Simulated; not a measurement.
# ScGa5N6: the cost of one run

Computed with an electronic-structure code (DFT PBE, scalar-relativistic, plane waves, PAW, unless a step's input says otherwise).

**1. Starting point**

It takes space group P-3m1 (No. 164, trigonal). The conventional cell has a = 3.059 Å, b = 3.059 Å, c = 14.853 Å, α = 90.00°, β = 90.00°, γ = 120.00°. Sc (site symmetry -3m) is surrounded by 6 N at 2.20 Å. Ga (site symmetry 3m) is surrounded by 6 N at 2.14 to 2.15 Å. Around Ga (site symmetry 3m) lie 6 N at 2.15 Å. Ga (site symmetry -3m) has 6 N at 2.15 Å as nearest neighbours. Around N (site symmetry 3m) lie 3 Ga at 2.14 Å and 3 Sc at 2.20 Å. N (site symmetry 3m) is surrounded by 6 Ga at 2.15 Å.

Coordinates:

```cif
data_structure
_symmetry_space_group_name_H-M 'P 1'
_symmetry_Int_Tables_number 1
_cell_length_a 3.0591
_cell_length_b 3.0591
_cell_length_c 14.8534
_cell_angle_alpha 90.000
_cell_angle_beta 90.000
_cell_angle_gamma 120.000
_cell_volume 120.38
loop_
_atom_site_label
_atom_site_type_symbol
_atom_site_fract_x
_atom_site_fract_y
_atom_site_fract_z
_atom_site_occupancy
Sc1 Sc 0.00000 0.00000 0.00000 1
Ga1 Ga 0.33333 0.66667 0.83096 1
Ga2 Ga 0.66667 0.33333 0.66523 1
Ga3 Ga 0.00000 0.00000 0.50000 1
Ga4 Ga 0.33333 0.66667 0.33477 1
Ga5 Ga 0.66667 0.33333 0.16904 1
N1 N 0.66667 0.33333 0.91197 1
N2 N 0.00000 0.00000 0.74810 1
N3 N 0.33333 0.66667 0.58264 1
N4 N 0.66667 0.33333 0.41736 1
N5 N 0.00000 0.00000 0.25190 1
N6 N 0.33333 0.66667 0.08803 1
```

The cell was relaxed beforehand at this level, from a generated guess; it needn't be the stable form of this composition. At a tolerance of 0.02 Å it has space group P-3m1 (No. 164); it has 10.03 Å³/atom, an uncorrected energy of -0.27 eV/atom over the elements.

**2. Static run: bands, density of states and charges**

Input file input.yaml:

```yaml
crystal:
  lattice:
    - [3.0591409573, 0.0, 0.0]
    - [-1.5295704786, 2.6492937827, 0.0]
    - [0.0, 0.0, 14.8533736439]
  atoms:
    - { symbol: Sc, position: [0.0, 0.0, 0.0] }
    - { symbol: Ga, position: [0.3333333333, 0.6666666667, 0.8309590139] }
    - { symbol: Ga, position: [0.6666666667, 0.3333333333, 0.665227337] }
    - { symbol: Ga, position: [0.0, 0.0, 0.5] }
    - { symbol: Ga, position: [0.3333333333, 0.6666666667, 0.334772663] }
    - { symbol: Ga, position: [0.6666666667, 0.3333333333, 0.1690409861] }
    - { symbol: "N", position: [0.6666666667, 0.3333333333, 0.9119656381] }
    - { symbol: "N", position: [0.0, 0.0, 0.7481005912] }
    - { symbol: "N", position: [0.3333333333, 0.6666666667, 0.5826370903] }
    - { symbol: "N", position: [0.6666666667, 0.3333333333, 0.4173629097] }
    - { symbol: "N", position: [0.0, 0.0, 0.2518994088] }
    - { symbol: "N", position: [0.3333333333, 0.6666666667, 0.0880343619] }
basis:
  ecutwfc: 420
kpoints:
  mp_grid: { grid: [12, 12, 2] }
  band_path:
    path:
      - [[0.0, 0.0, 0.0], [0.5, 0.0, 0.0], [0.33333333, 0.33333333, 0.0], [0.0, 0.0, 0.0], [0.0, 0.0, 0.5], [0.5, 0.0, 0.5], [0.33333333, 0.33333333, 0.5], [0.0, 0.0, 0.5]]
      - [[0.5, 0.0, 0.5], [0.5, 0.0, 0.0]]
      - [[0.33333333, 0.33333333, 0.5], [0.33333333, 0.33333333, 0.0]]
    npoints: 10
hamiltonian:
  xc: pbe
scf:
  occupations: { method: gaussian, width: 0.02 }
  n_extra_bands: 30
output:
  forces: true
  stress: true
  eigenvalues: true
  populations: true
  dos: { projected: true, de: 0.02, nscf_kmesh: { grid: [18, 18, 3] } }
  bader: false
  write_density: true
  write_potential: true
  elf: true
  volumetric_format: npy
```

The run is started by

```bash
$ dft run input.yaml --threads 1 --pin off --max-ram 2560MiB --backend cpu --events-out ev --progress --plain --runs-dir out
```

What time and memory should one allow on 1 thread of Intel Xeon at 2.50GHz (Skylake/Cascade Lake), shared host?

About 2.4 min, with a peak of 0.85 GiB.
